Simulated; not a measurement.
# Ti3Cl: the cost of one run

Method: DFT PBE, scalar-relativistic, plane waves, PAW.

## Step 1: Starting point

It takes space group Cm (No. 8, monoclinic). The conventional cell has a = 3.255 Å, b = 4.604 Å, c = 19.826 Å, α = 90.00°, β = 90.00°, γ = 90.00°. Ti (site symmetry m) is surrounded by 6 Ti at 2.71 to 2.82 Å. Around Ti (site symmetry m) lie 8 Ti at 2.70 to 2.82 Å. Ti (site symmetry m) has 1 Cl at 2.21 Å as nearest neighbours. Around Cl (site symmetry m) lie 1 Ti at 2.21 Å.

Coordinates:

```
CELL_PARAMETERS angstrom
2.81920 0.00000 0.00000
-0.93973 2.65797 0.00000
0.00000 0.00000 19.82638
ATOMIC_POSITIONS crystal
Ti 0.50000 0.50000 0.20175
Ti 0.00000 0.00000 0.31117
Ti 0.50000 0.50000 0.41996
Cl 0.66667 0.66667 0.52795
```

This is the geometry of the first run shown, built on a cell relaxed beforehand with the same method.

## Step 2: What is varied

Atoms count from 1 in the order of the input.

Cl is moved over the surface cell; relaxed at each place: the height of the adsorbate's atoms; substrate rigid; the origin of the map has the adsorbate above Ti3.

- position of Cl4 along the first surface vector, from above Ti3: 6 values from 0.000 to 0.833, periodic
- position of Cl4 along the second surface vector, from above Ti3: 6 values from 0.000 to 0.833, periodic

Relaxed at each point: the height of the adsorbate's atoms; substrate rigid. Points are written as (first, second).

The two vectors of the plane (Å): (2.819, 0.000, 0.000); (-0.940, 2.658, 0.000).

## Step 3: The run at (1/6, 1/6) of the map's two axes

input.yaml

```yaml
crystal:
  lattice:
    - [2.8192036097, 0.0, 0.0]
    - [-0.9397345366, 2.6579706532, 0.0]
    - [0.0, 0.0, 19.8263781265]
  atoms:
    - { symbol: Ti, position: [0.5, 0.5, 0.201751423] }
    - { symbol: Ti, position: [0.0, 0.0, 0.3111714395] }
    - { symbol: Ti, position: [0.5, 0.5, 0.4199646589] }
    - { symbol: Cl, position: [0.6666666667, 0.6666666667, 0.5279484087] }
basis:
  ecutwfc: 420
kpoints:
  mp_grid: { grid: [10, 10, 1] }
hamiltonian:
  xc: pbe
  pseudopotentials: { kind: paw, paw: { folder: soft_1 } }
scf:
  occupations: { method: gaussian, width: 0.1 }
output:
  forces: true
  eigenvalues: true
relax:
  adjacent_minimum: "off"
  f_tol: 0.025
  max_steps: 16
  constraints: [{ sites: [0, 1, 2] }, { sites: [3], fix: xy }]
efield:
  axis: 3
  dipole_correction: true
  ramp_width: 0.04
```

Command:

```console
> dft run input.yaml --threads 1 --pin off --max-ram 3072MiB --backend cpu --events-out ev --progress --plain --runs-dir out
```

**Question.** How long does this run take on 1 thread of Arm Neoverse V1, shared host, and how much memory does it need?

About 47 s, with a peak of 0.39 GiB.
